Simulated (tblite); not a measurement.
# C7H12AsB: the cost of one run

Programs: tblite 0.8.0 and PySCF 2.14.0, with density-fitted response routines of our own. Each step states its level of theory. These are calculated values for one molecule in the gas phase, unless marked as measured. Atoms are numbered from 0 throughout.

### Step 1. Starting geometry

21 atoms, charge 0, multiplicity 1; geometry from: force field or distance geometry start.

Bonds of the start (Å): C0–C1 1.48, C1–C2 1.20, C2–C3 1.43, C3–C4 1.22, C4–C5 1.47, C5–B6 1.59, B6–As7 2.06, As7–C8 1.97, C0–H9 1.10, C0–H10 1.12, C0–H11 1.11, C5–H12 1.12, C5–H13 1.10, B6–H14 1.20, B6–H15 1.16, As7–H16 1.54, As7–H17 1.58, C8–H18 1.12, C8–H19 1.11, C8–H20 1.10.

### Step 2. Geometry optimisation with GFN2-xTB

Job settings and geometry (Å):

```
{"job": {"kind": "relax", "xc": "GFN2-xTB", "basis": "xTB"}, "charge": 0, "multiplicity": 1}
C      5.873000    -0.038200    -0.008600
C      4.406100     0.107100     0.141300
C      3.218200     0.201800     0.284300
C      1.806800     0.338900     0.443000
C      0.600900     0.443000     0.626600
C     -0.845200     0.600400     0.831500
B     -1.498400     0.812100    -0.606100
As    -2.856400    -0.735100    -0.767000
C     -4.510700    -0.107400     0.092000
H      6.131300     0.321300    -1.013400
H      6.406400     0.543400     0.779400
H      6.088600    -1.113800     0.157700
H     -1.079100     1.501500     1.448500
H     -1.213800    -0.320500     1.309800
H     -2.069600     1.866700    -0.603900
H     -0.690000     0.680000    -1.425800
H     -3.040900    -1.044900    -2.267100
H     -2.308500    -2.034800    -0.061200
H     -5.081900     0.458000    -0.690700
H     -5.118600    -0.948100     0.480700
H     -4.227200     0.640500     0.848200
```

Started as:

```
OMP_NUM_THREADS=1 python probes_run.py task.json out
```

This one command runs all jobs of the session in turn.

Q: Estimate the wall time and peak memory of this first job on 1 thread of Arm Neoverse V1, shared host.

About 2.3 s, with a peak of 0.18 GiB.
